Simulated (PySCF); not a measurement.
# CaAlBr4+, a cluster of ions: interaction energy and NMR shifts, part 2 of 4

PySCF 2.14.0. Atoms count from 0, parts from 1. Earlier steps stand in the parts before.

## (6) Counterpoise and decomposition: 2.98 Å

Job settings and geometry (Å):

```
{"job": {"kind": "inter", "xc": "TPSSh", "basis": "def2-SVP", "disp": "d3bj"}, "charge": 1, "multiplicity": 1, "parts": [{"atoms": "0-4", "charge": -1, "multiplicity": 1}, {"atoms": "5-5", "charge": 2, "multiplicity": 1}]}
Br     1.905236    -1.032336     0.678030
Al    -0.056492     0.016410    -0.142937
Br    -1.620620    -1.708110     0.301982
Br    -0.013491     0.903943    -2.158581
Br    -0.516632     1.429847     1.704853
Ca    -0.075263    -1.391730     2.572110
```

Level: TPSSh-D3(BJ)/def2-SVP interaction energy, counterpoise and uncorrected, gas phase.

The log of the run:

```text
part 1, own basis, geometry of the cluster: E = -10537.7855400495 (as before)

part 2, own basis, geometry of the cluster: E = -676.8303171670 (as before)

part 1, own basis, relaxed alone: E = -10537.7987446645 (as before)

part 2, own basis, relaxed alone: E = -676.8303171670 (as before)

cluster
final grid: 77264 points
cycle   1  E = -11208.4020666627  dE =  6.484e+00  |g| = 3.443e+00  |ddm| = 4.749e+00
cycle   2  E = -11110.4965879402  dE =  9.791e+01  |g| = 1.177e+01  |ddm| = 2.164e+01
cycle   3  E = -11190.9814965120  dE = -8.048e+01  |g| = 4.799e+00  |ddm| = 1.992e+01
cycle   4  E = -11214.4565412415  dE = -2.348e+01  |g| = 1.297e+00  |ddm| = 9.516e+00
cycle   5  E = -11214.0635513536  dE =  3.930e-01  |g| = 1.751e+00  |ddm| = 4.471e+00
cycle   6  E = -11215.0508599149  dE = -9.873e-01  |g| = 1.321e-01  |ddm| = 2.843e+00
cycle   7  E = -11215.0523311174  dE = -1.471e-03  |g| = 1.369e-01  |ddm| = 3.501e-01
cycle   8  E = -11215.0580112272  dE = -5.680e-03  |g| = 2.741e-02  |ddm| = 2.069e-01
cycle   9  E = -11215.0582989192  dE = -2.877e-04  |g| = 8.855e-03  |ddm| = 6.257e-02
cycle  10  E = -11215.0583199441  dE = -2.102e-05  |g| = 3.324e-03  |ddm| = 1.919e-02
cycle  11  E = -11215.0583226549  dE = -2.711e-06  |g| = 5.912e-04  |ddm| = 5.122e-03
cycle  12  E = -11215.0583227429  dE = -8.798e-08  |g| = 2.438e-04  |ddm| = 1.071e-03
cycle  13  E = -11215.0583227546  dE = -1.177e-08  |g| = 3.893e-05  |ddm| = 3.608e-04
cycle  14  E = -11215.0583227550  dE = -3.874e-10  |g| = 9.190e-06  |ddm| = 7.272e-05
converged SCF energy = -11215.0583227550

part 1 in the basis of the cluster
final grid: 77264 points
cycle   1  E = -10537.7890352830  dE = -3.504e-03  |g| = 1.032e-02  |ddm| = 3.347e-01
cycle   2  E = -10537.7890486602  dE = -1.338e-05  |g| = 9.725e-03  |ddm| = 3.416e-02
cycle   3  E = -10537.7890735389  dE = -2.488e-05  |g| = 1.402e-03  |ddm| = 1.536e-02
cycle   4  E = -10537.7890738716  dE = -3.327e-07  |g| = 1.057e-03  |ddm| = 3.152e-03
cycle   5  E = -10537.7890741857  dE = -3.140e-07  |g| = 9.799e-05  |ddm| = 1.358e-03
cycle   6  E = -10537.7890741885  dE = -2.807e-09  |g| = 2.736e-05  |ddm| = 1.705e-04
cycle   7  E = -10537.7890741886  dE = -1.473e-10  |g| = 4.892e-06  |ddm| = 4.011e-05
converged SCF energy = -10537.7890741886

part 2 in the basis of the cluster
final grid: 77264 points
cycle   1  E = -676.8317955248  dE = -1.478e-03  |g| = 3.278e-03  |ddm| = 1.925e-01
cycle   2  E = -676.8317979066  dE = -2.382e-06  |g| = 1.354e-03  |ddm| = 9.072e-03
cycle   3  E = -676.8317983304  dE = -4.237e-07  |g| = 2.751e-04  |ddm| = 1.852e-03
cycle   4  E = -676.8317983489  dE = -1.856e-08  |g| = 1.145e-06  |ddm| = 3.199e-04
cycle   5  E = -676.8317983489  dE =  4.547e-13  |g| = 1.089e-07  |ddm| = 1.571e-06
converged SCF energy = -676.8317983489

Interaction energy (kcal/mol)
  counterpoise     -278.174
  uncorrected      -281.326
  dispersion part    -3.670
  deformation         8.279
  binding          -269.895

Decomposition of the uncorrected value (kcal/mol)
  electrostatic    -220.810
  Pauli              51.392
  orbital          -108.238
  dispersion         -3.670

Charge of each part in the cluster: -0.753 1.753
```

Wall time 42 s (1 thread of Arm Neoverse V1, shared host); peak memory 0.66 GiB.

Counterpoise interaction energy: -278.2 kcal/mol.

## (7) Nuclear shieldings: PBE0/pcSseg-1, 2.98 Å

Job settings and geometry (Å):

```
{"job": {"kind": "nmr", "xc": "PBE0", "basis": "pcSseg-1", "pop": false}, "charge": 1, "multiplicity": 1, "parts": [{"atoms": "0-4", "charge": -1, "multiplicity": 1}, {"atoms": "5-5", "charge": 2, "multiplicity": 1}]}
Br     1.905236    -1.032336     0.678030
Al    -0.056492     0.016410    -0.142937
Br    -1.620620    -1.708110     0.301982
Br    -0.013491     0.903943    -2.158581
Br    -0.516632     1.429847     1.704853
Ca    -0.075263    -1.391730     2.572110
```

Level: GIAO PBE0/pcSseg-1 NMR shielding, non-relativistic, gas phase.

The log of the run:

```text
coarse grid: 43016 points
cycle   1  E = -11214.0333818769  dE = -3.884e+00  |g| = 1.383e+00  |ddm| = 3.579e+00
cycle   2  E = -11214.0573046298  dE = -2.392e-02  |g| = 6.740e-01  |ddm| = 1.029e+00
cycle   3  E = -11214.0928811482  dE = -3.558e-02  |g| = 1.935e-01  |ddm| = 6.911e-01
cycle   4  E = -11214.1019922237  dE = -9.111e-03  |g| = 7.751e-02  |ddm| = 2.818e-01
cycle   5  E = -11214.1032832968  dE = -1.291e-03  |g| = 5.655e-03  |ddm| = 7.790e-02
cycle   6  E = -11214.1032906248  dE = -7.328e-06  |g| = 1.393e-03  |ddm| = 8.335e-03
final grid: 77264 points
cycle   7  E = -11214.1033099447  dE = -1.810e-07  |g| = 1.430e-03  |ddm| = 3.323e-03
cycle   8  E = -11214.1033097642  dE =  1.805e-07  |g| = 1.579e-03  |ddm| = 3.677e-03
cycle   9  E = -11214.1033105279  dE = -7.637e-07  |g| = 1.581e-04  |ddm| = 2.043e-03
cycle  10  E = -11214.1033105330  dE = -5.124e-09  |g| = 1.748e-05  |ddm| = 1.606e-04
cycle  11  E = -11214.1033105331  dE = -5.821e-11  |g| = 8.658e-06  |ddm| = 3.318e-05
converged SCF energy = -11214.1033105331

GIAO shielding tensors (ppm)
atom      isotropic    diamagn.    paramagn.     s11        s22        s33       span
  0 Br    2126.743    3123.377    -996.634   1926.082   2011.049   2443.098    517.015
  1 Al     427.939     789.525    -361.586    375.175    380.742    527.899    152.724
  2 Br    2129.546    3123.352    -993.806   1927.985   2015.420   2445.233    517.248
  3 Br    2616.153    3121.550    -505.397   2509.366   2529.595   2809.498    300.131
  4 Br    2228.031    3123.003    -894.973   2057.112   2086.618   2540.361    483.250
  5 Ca    1136.269    1418.804    -282.535   1093.865   1142.675   1172.266     78.401
```

It took 57 s on 1 thread of Arm Neoverse V1, shared host; peak memory 1.2 GiB.

In short: δ Br0 494, Br4 394, Br3 6, Al1 62.0 ppm (means over like atoms).

## (8) Interaction energy: 2.58 Å

Job settings and geometry (Å):

```
{"job": {"kind": "inter", "xc": "TPSSh", "basis": "def2-SVP", "disp": "d3bj"}, "charge": 1, "multiplicity": 1, "parts": [{"atoms": "0-4", "charge": -1, "multiplicity": 1}, {"atoms": "5-5", "charge": 2, "multiplicity": 1}]}
Br     1.905236    -1.032336     0.678030
Al    -0.056492     0.016410    -0.142937
Br    -1.620620    -1.708110     0.301982
Br    -0.013491     0.903943    -2.158581
Br    -0.516632     1.429847     1.704853
Ca    -0.135450    -1.006969     2.453848
```

Method: TPSSh-D3(BJ)/def2-SVP interaction energy, counterpoise and uncorrected, gas phase.

The log of the run:

```text
part 1, own basis, geometry of the cluster: E = -10537.7855400495 (as before)

part 2, own basis, geometry of the cluster: E = -676.8303171670 (as before)

part 1, own basis, relaxed alone: E = -10537.7987446645 (as before)

part 2, own basis, relaxed alone: E = -676.8303171670 (as before)

cluster
final grid: 77264 points
cycle   1  E = -11209.8070348729  dE =  5.037e+00  |g| = 3.671e+00  |ddm| = 5.112e+00
cycle   2  E = -11117.4158275209  dE =  9.239e+01  |g| = 1.175e+01  |ddm| = 2.100e+01
cycle   3  E = -11213.5784435577  dE = -9.616e+01  |g| = 2.106e+00  |ddm| = 1.999e+01
cycle   4  E = -11214.9301170846  dE = -1.352e+00  |g| = 6.461e-01  |ddm| = 5.481e+00
cycle   5  E = -11215.0051598106  dE = -7.504e-02  |g| = 4.036e-01  |ddm| = 1.424e+00
cycle   6  E = -11215.0451409294  dE = -3.998e-02  |g| = 9.970e-02  |ddm| = 5.861e-01
cycle   7  E = -11215.0478600292  dE = -2.719e-03  |g| = 4.071e-02  |ddm| = 2.001e-01
cycle   8  E = -11215.0483166939  dE = -4.567e-04  |g| = 6.129e-03  |ddm| = 6.668e-02
cycle   9  E = -11215.0483260197  dE = -9.326e-06  |g| = 7.708e-04  |ddm| = 1.090e-02
cycle  10  E = -11215.0483261323  dE = -1.126e-07  |g| = 1.904e-04  |ddm| = 1.256e-03
cycle  11  E = -11215.0483261387  dE = -6.465e-09  |g| = 4.877e-05  |ddm| = 2.819e-04
cycle  12  E = -11215.0483261393  dE = -5.421e-10  |g| = 7.778e-06  |ddm| = 8.290e-05
converged SCF energy = -11215.0483261393

part 1 in the basis of the cluster
final grid: 77264 points
cycle   1  E = -10537.7894089888  dE = -3.866e-03  |g| = 1.067e-02  |ddm| = 4.750e-01
cycle   2  E = -10537.7894230228  dE = -1.403e-05  |g| = 9.921e-03  |ddm| = 3.646e-02
cycle   3  E = -10537.7894485773  dE = -2.555e-05  |g| = 1.199e-03  |ddm| = 1.678e-02
cycle   4  E = -10537.7894487584  dE = -1.811e-07  |g| = 9.823e-04  |ddm| = 2.790e-03
cycle   5  E = -10537.7894490376  dE = -2.793e-07  |g| = 1.084e-04  |ddm| = 1.319e-03
cycle   6  E = -10537.7894490410  dE = -3.402e-09  |g| = 3.044e-05  |ddm| = 1.828e-04
cycle   7  E = -10537.7894490413  dE = -2.274e-10  |g| = 5.285e-06  |ddm| = 5.049e-05
converged SCF energy = -10537.7894490413

part 2 in the basis of the cluster
final grid: 77264 points
cycle   1  E = -676.8320245621  dE = -1.707e-03  |g| = 3.723e-03  |ddm| = 2.669e-01
cycle   2  E = -676.8320276680  dE = -3.106e-06  |g| = 1.477e-03  |ddm| = 1.300e-02
cycle   3  E = -676.8320281642  dE = -4.962e-07  |g| = 3.211e-04  |ddm| = 2.368e-03
cycle   4  E = -676.8320281892  dE = -2.507e-08  |g| = 1.369e-06  |ddm| = 4.307e-04
cycle   5  E = -676.8320281892  dE = -1.251e-12  |g| = 1.730e-07  |ddm| = 1.925e-06
converged SCF energy = -676.8320281892

Interaction energy (kcal/mol)
  counterpoise     -271.633
  uncorrected      -275.158
  dispersion part    -3.781
  deformation         8.279
  binding          -263.355

Decomposition of the uncorrected value (kcal/mol)
  electrostatic    -239.119
  Pauli              95.900
  orbital          -128.158
  dispersion         -3.781

Charge of each part in the cluster: -0.738 1.738
```

Wall time 40 s (1 thread of Arm Neoverse V1, shared host); peak memory 0.8 GiB.

In short: -271.6 kcal/mol with counterpoise, basis-set superposition error 3.52.

## (9) Shielding tensors: PBE0/pcSseg-1, 2.58 Å

Job settings and geometry (Å):

```
{"job": {"kind": "nmr", "xc": "PBE0", "basis": "pcSseg-1", "pop": false}, "charge": 1, "multiplicity": 1, "parts": [{"atoms": "0-4", "charge": -1, "multiplicity": 1}, {"atoms": "5-5", "charge": 2, "multiplicity": 1}]}
Br     1.905236    -1.032336     0.678030
Al    -0.056492     0.016410    -0.142937
Br    -1.620620    -1.708110     0.301982
Br    -0.013491     0.903943    -2.158581
Br    -0.516632     1.429847     1.704853
Ca    -0.135450    -1.006969     2.453848
```

With the program's defaults for keys left out, this is: GIAO PBE0/pcSseg-1 NMR shielding, non-relativistic, gas phase.

The log of the run:

```text
coarse grid: 43016 points
cycle   1  E = -11214.0269326113  dE = -3.689e+00  |g| = 1.386e+00  |ddm| = 3.619e+00
cycle   2  E = -11214.0491409751  dE = -2.221e-02  |g| = 6.854e-01  |ddm| = 9.823e-01
cycle   3  E = -11214.0825262784  dE = -3.339e-02  |g| = 1.957e-01  |ddm| = 6.818e-01
cycle   4  E = -11214.0912411096  dE = -8.715e-03  |g| = 7.991e-02  |ddm| = 2.846e-01
cycle   5  E = -11214.0926321753  dE = -1.391e-03  |g| = 5.609e-03  |ddm| = 8.190e-02
cycle   6  E = -11214.0926383474  dE = -6.172e-06  |g| = 1.351e-03  |ddm| = 7.970e-03
final grid: 77264 points
cycle   7  E = -11214.0928577111  dE = -2.893e-07  |g| = 1.372e-03  |ddm| = 2.991e-03
cycle   8  E = -11214.0928576427  dE =  6.842e-08  |g| = 1.467e-03  |ddm| = 2.480e-03
cycle   9  E = -11214.0928579695  dE = -3.267e-07  |g| = 1.649e-04  |ddm| = 1.405e-03
cycle  10  E = -11214.0928579761  dE = -6.581e-09  |g| = 2.001e-05  |ddm| = 1.778e-04
cycle  11  E = -11214.0928579761  dE = -8.004e-11  |g| = 4.991e-06  |ddm| = 2.929e-05
converged SCF energy = -11214.0928579761

GIAO shielding tensors (ppm)
atom      isotropic    diamagn.    paramagn.     s11        s22        s33       span
  0 Br    2119.470    3122.945   -1003.474   1897.489   1944.102   2516.821    619.332
  1 Al     419.329     789.342    -370.014    361.231    364.104    532.651    171.420
  2 Br    2122.540    3122.953   -1000.414   1902.024   1946.708   2518.887    616.863
  3 Br    2608.629    3121.153    -512.524   2508.510   2515.266   2802.111    293.602
  4 Br    2030.818    3123.586   -1092.767   1774.213   1864.865   2453.378    679.165
  5 Ca    1046.745    1418.296    -371.551   1013.241   1041.961   1085.033     71.792
```

Wall time 52 s (1 thread of Arm Neoverse V1, shared host); peak memory 1.2 GiB.

In short: δ Br4 591, Br0 501, Br3 13, Al1 70.6 ppm (means over like atoms).

## (10) Counterpoise and decomposition: 3.39 Å

Job settings and geometry (Å):

```
{"job": {"kind": "inter", "xc": "TPSSh", "basis": "def2-SVP", "disp": "d3bj"}, "charge": 1, "multiplicity": 1, "parts": [{"atoms": "0-4", "charge": -1, "multiplicity": 1}, {"atoms": "5-5", "charge": 2, "multiplicity": 1}]}
Br     1.905236    -1.032336     0.678030
Al    -0.056492     0.016410    -0.142937
Br    -1.620620    -1.708110     0.301982
Br    -0.013491     0.903943    -2.158581
Br    -0.516632     1.429847     1.704853
Ca    -0.015076    -1.776490     2.690372
```

Method: TPSSh-D3(BJ)/def2-SVP interaction energy, counterpoise and uncorrected, gas phase.

The log of the run:

```text
part 1, own basis, geometry of the cluster: E = -10537.7855400495 (as before)

part 2, own basis, geometry of the cluster: E = -676.8303171670 (as before)

part 1, own basis, relaxed alone: E = -10537.7987446645 (as before)

part 2, own basis, relaxed alone: E = -676.8303171670 (as before)

cluster
final grid: 77264 points
cycle   1  E = -11207.9130079837  dE =  6.986e+00  |g| = 3.333e+00  |ddm| = 4.506e+00
cycle   2  E = -11110.4706882700  dE =  9.744e+01  |g| = 1.178e+01  |ddm| = 2.172e+01
cycle   3  E = -11189.4581033591  dE = -7.899e+01  |g| = 4.874e+00  |ddm| = 1.979e+01
cycle   4  E = -11214.7884082374  dE = -2.533e+01  |g| = 8.443e-01  |ddm| = 8.673e+00
cycle   5  E = -11214.6072828112  dE =  1.811e-01  |g| = 1.214e+00  |ddm| = 3.171e+00
cycle   6  E = -11215.0464416372  dE = -4.392e-01  |g| = 4.569e-02  |ddm| = 1.812e+00
cycle   7  E = -11215.0466445246  dE = -2.029e-04  |g| = 3.596e-02  |ddm| = 1.284e-01
cycle   8  E = -11215.0469964980  dE = -3.520e-04  |g| = 7.250e-03  |ddm| = 5.645e-02
cycle   9  E = -11215.0470089053  dE = -1.241e-05  |g| = 1.215e-03  |ddm| = 1.026e-02
cycle  10  E = -11215.0470093377  dE = -4.324e-07  |g| = 2.756e-04  |ddm| = 2.360e-03
cycle  11  E = -11215.0470093608  dE = -2.307e-08  |g| = 8.106e-05  |ddm| = 4.662e-04
cycle  12  E = -11215.0470093624  dE = -1.608e-09  |g| = 1.770e-05  |ddm| = 1.288e-04
cycle  13  E = -11215.0470093625  dE = -1.110e-10  |g| = 5.918e-06  |ddm| = 4.266e-05
converged SCF energy = -11215.0470093625

part 1 in the basis of the cluster
final grid: 77264 points
cycle   1  E = -10537.7888121364  dE = -3.258e-03  |g| = 1.014e-02  |ddm| = 2.952e-01
cycle   2  E = -10537.7888255112  dE = -1.337e-05  |g| = 9.625e-03  |ddm| = 3.285e-02
cycle   3  E = -10537.7888499470  dE = -2.444e-05  |g| = 1.528e-03  |ddm| = 1.452e-02
cycle   4  E = -10537.7888503985  dE = -4.515e-07  |g| = 1.072e-03  |ddm| = 3.343e-03
cycle   5  E = -10537.7888507141  dE = -3.157e-07  |g| = 9.826e-05  |ddm| = 1.359e-03
cycle   6  E = -10537.7888507169  dE = -2.743e-09  |g| = 2.647e-05  |ddm| = 1.640e-04
cycle   7  E = -10537.7888507170  dE = -1.455e-10  |g| = 4.845e-06  |ddm| = 3.508e-05
converged SCF energy = -10537.7888507170

part 2 in the basis of the cluster
final grid: 77264 points
cycle   1  E = -676.8315092056  dE = -1.191e-03  |g| = 2.847e-03  |ddm| = 1.447e-01
cycle   2  E = -676.8315109297  dE = -1.724e-06  |g| = 1.283e-03  |ddm| = 6.432e-03
cycle   3  E = -676.8315113173  dE = -3.876e-07  |g| = 2.200e-04  |ddm| = 1.538e-03
cycle   4  E = -676.8315113293  dE = -1.197e-08  |g| = 9.426e-07  |ddm| = 2.393e-04
cycle   5  E = -676.8315113293  dE = -5.684e-13  |g| = 1.714e-08  |ddm| = 1.444e-06
converged SCF energy = -676.8315113293

Interaction energy (kcal/mol)
  counterpoise     -271.259
  uncorrected      -274.077
  dispersion part    -3.534
  deformation         8.279
  binding          -262.980

Decomposition of the uncorrected value (kcal/mol)
  electrostatic    -205.872
  Pauli              28.469
  orbital           -93.140
  dispersion         -3.534

Charge of each part in the cluster: -0.769 1.769
```

Wall time 40 s (1 thread of Arm Neoverse V1, shared host); peak memory 0.67 GiB.

In short: -271.3 kcal/mol with counterpoise, basis-set superposition error 2.82.

## (11) NMR shieldings: PBE0/pcSseg-1, 3.39 Å

Job settings and geometry (Å):

```
{"job": {"kind": "nmr", "xc": "PBE0", "basis": "pcSseg-1", "pop": false}, "charge": 1, "multiplicity": 1, "parts": [{"atoms": "0-4", "charge": -1, "multiplicity": 1}, {"atoms": "5-5", "charge": 2, "multiplicity": 1}]}
Br     1.905236    -1.032336     0.678030
Al    -0.056492     0.016410    -0.142937
Br    -1.620620    -1.708110     0.301982
Br    -0.013491     0.903943    -2.158581
Br    -0.516632     1.429847     1.704853
Ca    -0.015076    -1.776490     2.690372
```

Level: GIAO PBE0/pcSseg-1 NMR shielding, non-relativistic, gas phase.

The log of the run:

```text
coarse grid: 43016 points
cycle   1  E = -11214.0178033421  dE = -4.019e+00  |g| = 1.378e+00  |ddm| = 3.565e+00
cycle   2  E = -11214.0436764158  dE = -2.587e-02  |g| = 6.603e-01  |ddm| = 1.072e+00
cycle   3  E = -11214.0816439540  dE = -3.797e-02  |g| = 1.917e-01  |ddm| = 6.971e-01
cycle   4  E = -11214.0910782435  dE = -9.434e-03  |g| = 7.469e-02  |ddm| = 2.770e-01
cycle   5  E = -11214.0922247063  dE = -1.146e-03  |g| = 6.534e-03  |ddm| = 7.398e-02
cycle   6  E = -11214.0922357124  dE = -1.101e-05  |g| = 1.762e-03  |ddm| = 9.732e-03
cycle   7  E = -11214.0922365988  dE = -8.864e-07  |g| = 5.443e-04  |ddm| = 2.614e-03
final grid: 77264 points
cycle   8  E = -11214.0924038363  dE = -2.783e-07  |g| = 6.803e-04  |ddm| = 2.059e-03
cycle   9  E = -11214.0924038089  dE =  2.740e-08  |g| = 7.899e-04  |ddm| = 1.593e-03
cycle  10  E = -11214.0924039237  dE = -1.147e-07  |g| = 3.553e-05  |ddm| = 8.477e-04
cycle  11  E = -11214.0924039238  dE = -1.819e-10  |g| = 1.622e-05  |ddm| = 5.316e-05
converged SCF energy = -11214.0924039238

GIAO shielding tensors (ppm)
atom      isotropic    diamagn.    paramagn.     s11        s22        s33       span
  0 Br    2131.822    3123.484    -991.662   1921.870   2082.357   2391.238    469.368
  1 Al     433.749     789.859    -356.111    381.499    395.347    524.400    142.901
  2 Br    2134.282    3123.426    -989.144   1923.975   2085.365   2393.508    469.534
  3 Br    2618.801    3121.974    -503.174   2491.989   2538.944   2825.470    333.481
  4 Br    2288.007    3123.790    -835.783   2085.141   2215.579   2563.300    478.159
  5 Ca    1192.533    1418.721    -226.187   1136.167   1205.149   1236.284    100.117
```

It took 52 s on 1 thread of Arm Neoverse V1, shared host; peak memory 1.2 GiB.

In short: δ Br0 489, Br4 334, Br3 3, Al1 56.2 ppm (means over like atoms).

## (12) Counterpoise and decomposition: 2.44 Å

Job settings and geometry (Å):

```
{"job": {"kind": "inter", "xc": "TPSSh", "basis": "def2-SVP", "disp": "d3bj"}, "charge": 1, "multiplicity": 1, "parts": [{"atoms": "0-4", "charge": -1, "multiplicity": 1}, {"atoms": "5-5", "charge": 2, "multiplicity": 1}]}
Br     1.905236    -1.032336     0.678030
Al    -0.056492     0.016410    -0.142937
Br    -1.620620    -1.708110     0.301982
Br    -0.013491     0.903943    -2.158581
Br    -0.516632     1.429847     1.704853
Ca    -0.155512    -0.878716     2.414427
```

Level: TPSSh-D3(BJ)/def2-SVP interaction energy, counterpoise and uncorrected, gas phase.

The log of the run:

```text
part 1, own basis, geometry of the cluster: E = -10537.7855400495 (as before)

part 2, own basis, geometry of the cluster: E = -676.8303171670 (as before)

part 1, own basis, relaxed alone: E = -10537.7987446645 (as before)

part 2, own basis, relaxed alone: E = -676.8303171670 (as before)

cluster
final grid: 77264 points
cycle   1  E = -11210.1786714527  dE =  4.636e+00  |g| = 3.623e+00  |ddm| = 5.219e+00
cycle   2  E = -11126.1973881789  dE =  8.398e+01  |g| = 1.282e+01  |ddm| = 2.014e+01
cycle   3  E = -11209.1563938500  dE = -8.296e+01  |g| = 3.507e+00  |ddm| = 1.855e+01
cycle   4  E = -11214.9386980815  dE = -5.782e+00  |g| = 5.239e-01  |ddm| = 7.405e+00
cycle   5  E = -11214.8879941667  dE =  5.070e-02  |g| = 6.789e-01  |ddm| = 2.131e+00
cycle   6  E = -11215.0319108985  dE = -1.439e-01  |g| = 9.261e-02  |ddm| = 1.149e+00
cycle   7  E = -11215.0336613207  dE = -1.750e-03  |g| = 4.456e-02  |ddm| = 1.877e-01
cycle   8  E = -11215.0341925860  dE = -5.313e-04  |g| = 1.382e-02  |ddm| = 7.484e-02
cycle   9  E = -11215.0342447519  dE = -5.217e-05  |g| = 1.192e-03  |ddm| = 1.930e-02
cycle  10  E = -11215.0342451246  dE = -3.727e-07  |g| = 6.561e-04  |ddm| = 3.013e-03
cycle  11  E = -11215.0342452273  dE = -1.027e-07  |g| = 1.110e-04  |ddm| = 1.111e-03
cycle  12  E = -11215.0342452295  dE = -2.201e-09  |g| = 3.427e-05  |ddm| = 1.739e-04
cycle  13  E = -11215.0342452298  dE = -3.165e-10  |g| = 4.811e-06  |ddm| = 5.758e-05
converged SCF energy = -11215.0342452298

part 1 in the basis of the cluster
final grid: 77264 points
cycle   1  E = -10537.7895667018  dE = -4.017e-03  |g| = 1.086e-02  |ddm| = 5.600e-01
cycle   2  E = -10537.7895812599  dE = -1.456e-05  |g| = 1.005e-02  |ddm| = 3.748e-02
cycle   3  E = -10537.7896072745  dE = -2.601e-05  |g| = 1.125e-03  |ddm| = 1.750e-02
cycle   4  E = -10537.7896074157  dE = -1.412e-07  |g| = 9.267e-04  |ddm| = 2.625e-03
cycle   5  E = -10537.7896076647  dE = -2.490e-07  |g| = 1.206e-04  |ddm| = 1.283e-03
cycle   6  E = -10537.7896076688  dE = -4.180e-09  |g| = 3.329e-05  |ddm| = 1.955e-04
cycle   7  E = -10537.7896076691  dE = -2.492e-10  |g| = 5.801e-06  |ddm| = 5.508e-05
converged SCF energy = -10537.7896076691

part 2 in the basis of the cluster
final grid: 77264 points
cycle   1  E = -676.8320936152  dE = -1.777e-03  |g| = 4.002e-03  |ddm| = 2.933e-01
cycle   2  E = -676.8320971351  dE = -3.520e-06  |g| = 1.630e-03  |ddm| = 1.475e-02
cycle   3  E = -676.8320977381  dE = -6.031e-07  |g| = 3.419e-04  |ddm| = 2.682e-03
cycle   4  E = -676.8320977665  dE = -2.834e-08  |g| = 1.492e-06  |ddm| = 4.942e-04
cycle   5  E = -676.8320977665  dE = -1.819e-12  |g| = 4.327e-07  |ddm| = 2.214e-06
converged SCF energy = -676.8320977665

Interaction energy (kcal/mol)
  counterpoise     -262.688
  uncorrected      -266.352
  dispersion part    -3.815
  deformation         8.279
  binding          -254.409

Decomposition of the uncorrected value (kcal/mol)
  electrostatic    -248.427
  Pauli             123.462
  orbital          -137.572
  dispersion         -3.815

Charge of each part in the cluster: -0.732 1.732
```

Run time: 41 s. Hardware: 1 thread of Arm Neoverse V1, shared host; peak memory 0.73 GiB.

Counterpoise interaction energy: -262.7 kcal/mol.

[end of part 2 of 4]
